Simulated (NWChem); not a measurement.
Correlation energy of pyrazole (C3H4N2)

SMILES: n1[nH]ccc1
```xyz
9

C     -0.0633    -1.1977     0.0000
C     -1.1265    -0.2672     0.0000
N     -0.6845     0.9825     0.0000
N      0.6388     0.8695     0.0000
C      1.0725    -0.4120     0.0000
H     -0.1154    -2.2836     0.0000
H     -2.1984    -0.4630     0.0000
H      1.2066     1.7069     0.0000
H      2.1312    -0.6629     0.0000
```
Charge 0, spin multiplicity 1.

All runs are NWChem calculations. Structure: optimised with PBE0/def2-SVP, a minimum by its harmonic frequencies.

Basis set: cc-pVDZ. Each correlation energy counts from its own Hartree-Fock reference.

The correlated methods keep 5 core orbitals frozen. Coupled-cluster values serve here as a point of comparison, not as the truth.

Task: Order these methods by the correlation energy they give, lowest first: RI-MP2, SCS-MP2, CR-CCSD[T], CCSD, CCSD+T(CCSD), CCSD(T).

Result: CCSD+T(CCSD) (-780.2 mHa), CCSD(T) (-779.2 mHa), CR-CCSD[T] (-770.6 mHa), CCSD (-748.3 mHa), RI-MP2 (-726.1 mHa), SCS-MP2 (-701.8 mHa)
